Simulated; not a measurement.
# Rb3YF6: the cost of one run

Computed with an electronic-structure code (DFT PBE, scalar-relativistic, plane waves, PAW, unless a step's input says otherwise).

**1. The system as given**

Symmetry: Fm-3m, No. 225, cubic system. Conventional cell: a = 9.544 Å, b = 9.544 Å, c = 9.544 Å, α = 90.00°, β = 90.00°, γ = 90.00°. Rb (site symmetry -43m) has 12 F at 3.38 Å as nearest neighbours. Rb (site symmetry m-3m) is surrounded by 6 F at 2.61 Å. Y (site symmetry m-3m) has 6 F at 2.16 Å as nearest neighbours. Around F (site symmetry 4mm) lie 1 Y at 2.16 Å and 1 Rb at 2.61 Å.

Structure file:

```
CELL_PARAMETERS angstrom
9.54359 0.00000 0.00000
0.00000 9.54359 0.00000
0.00000 0.00000 9.54359
ATOMIC_POSITIONS crystal
Rb 0.75000 0.75000 0.75000
Rb 0.25000 0.25000 0.75000
Rb 0.25000 0.75000 0.25000
Rb 0.75000 0.25000 0.25000
Rb 0.25000 0.25000 0.25000
Rb 0.75000 0.75000 0.25000
Rb 0.75000 0.25000 0.75000
Rb 0.25000 0.75000 0.75000
Rb 0.50000 0.50000 0.50000
Rb 0.00000 0.00000 0.50000
Rb 0.00000 0.50000 0.00000
Rb 0.50000 0.00000 0.00000
Y 0.00000 0.00000 0.00000
Y 0.50000 0.50000 0.00000
Y 0.50000 0.00000 0.50000
Y 0.00000 0.50000 0.50000
F 0.22601 0.50000 0.50000
F 0.72601 0.00000 0.50000
F 0.72601 0.50000 0.00000
F 0.22601 0.00000 0.00000
F 0.50000 0.50000 0.22601
F 0.00000 0.00000 0.22601
F 0.00000 0.50000 0.72601
F 0.50000 0.00000 0.72601
F 0.77399 0.50000 0.50000
F 0.27399 0.00000 0.50000
F 0.27399 0.50000 0.00000
F 0.77399 0.00000 0.00000
F 0.50000 0.22601 0.50000
F 0.00000 0.72601 0.50000
F 0.00000 0.22601 0.00000
F 0.50000 0.72601 0.00000
F 0.50000 0.77399 0.50000
F 0.00000 0.27399 0.50000
F 0.00000 0.77399 0.00000
F 0.50000 0.27399 0.00000
F 0.50000 0.50000 0.77399
F 0.00000 0.00000 0.77399
F 0.00000 0.50000 0.27399
F 0.50000 0.00000 0.27399
```

The runs take a perfect supercell of 40 atoms; the defect goes to fractional position (0.000, 0.000, 0.000).

**2. The perfect supercell**

File input.yaml:

```yaml
crystal:
  lattice:
    - [9.543593, 0.0, 0.0]
    - [0.0, 9.543593, 0.0]
    - [0.0, 0.0, 9.543593]
  atoms:
    - { symbol: Rb, position: [0.75, 0.75, 0.75] }
    - { symbol: Rb, position: [0.25, 0.25, 0.75] }
    - { symbol: Rb, position: [0.25, 0.75, 0.25] }
    - { symbol: Rb, position: [0.75, 0.25, 0.25] }
    - { symbol: Rb, position: [0.25, 0.25, 0.25] }
    - { symbol: Rb, position: [0.75, 0.75, 0.25] }
    - { symbol: Rb, position: [0.75, 0.25, 0.75] }
    - { symbol: Rb, position: [0.25, 0.75, 0.75] }
    - { symbol: Rb, position: [0.5, 0.5, 0.5] }
    - { symbol: Rb, position: [0.0, 0.0, 0.5] }
    - { symbol: Rb, position: [0.0, 0.5, 0.0] }
    - { symbol: Rb, position: [0.5, 0.0, 0.0] }
    - { symbol: "Y", position: [0.0, 0.0, 0.0] }
    - { symbol: "Y", position: [0.5, 0.5, 0.0] }
    - { symbol: "Y", position: [0.5, 0.0, 0.5] }
    - { symbol: "Y", position: [0.0, 0.5, 0.5] }
    - { symbol: F, position: [0.226008, 0.5, 0.5] }
    - { symbol: F, position: [0.726008, 0.0, 0.5] }
    - { symbol: F, position: [0.726008, 0.5, 0.0] }
    - { symbol: F, position: [0.226008, 0.0, 0.0] }
    - { symbol: F, position: [0.5, 0.5, 0.226008] }
    - { symbol: F, position: [0.0, 0.0, 0.226008] }
    - { symbol: F, position: [0.0, 0.5, 0.726008] }
    - { symbol: F, position: [0.5, 0.0, 0.726008] }
    - { symbol: F, position: [0.773992, 0.5, 0.5] }
    - { symbol: F, position: [0.273992, 0.0, 0.5] }
    - { symbol: F, position: [0.273992, 0.5, 0.0] }
    - { symbol: F, position: [0.773992, 0.0, 0.0] }
    - { symbol: F, position: [0.5, 0.226008, 0.5] }
    - { symbol: F, position: [0.0, 0.726008, 0.5] }
    - { symbol: F, position: [0.0, 0.226008, 0.0] }
    - { symbol: F, position: [0.5, 0.726008, 0.0] }
    - { symbol: F, position: [0.5, 0.773992, 0.5] }
    - { symbol: F, position: [0.0, 0.273992, 0.5] }
    - { symbol: F, position: [0.0, 0.773992, 0.0] }
    - { symbol: F, position: [0.5, 0.273992, 0.0] }
    - { symbol: F, position: [0.5, 0.5, 0.773992] }
    - { symbol: F, position: [0.0, 0.0, 0.773992] }
    - { symbol: F, position: [0.0, 0.5, 0.273992] }
    - { symbol: F, position: [0.5, 0.0, 0.273992] }
basis:
  ecutwfc: 420
  fft_grid_basis: typed
kpoints:
  mp_grid: { grid: [1, 1, 1] }
hamiltonian:
  xc: pbe
scf:
  occupations: { method: gaussian, width: 0.05 }
output:
  forces: true
  stress: false
  eigenvalues: true
  bader: false
  write_density: true
  volumetric_format: npy
```

Run with:

```
$ dft run input.yaml --threads 4 --pin off --max-ram 10240MiB --backend cpu --events-out ev --progress --plain --runs-dir out
```

**Question.** How long does this run take on 4 threads of Arm Neoverse V2, shared host, and how much memory does it need?

About 2.5 s, with a peak of 0.83 GiB.
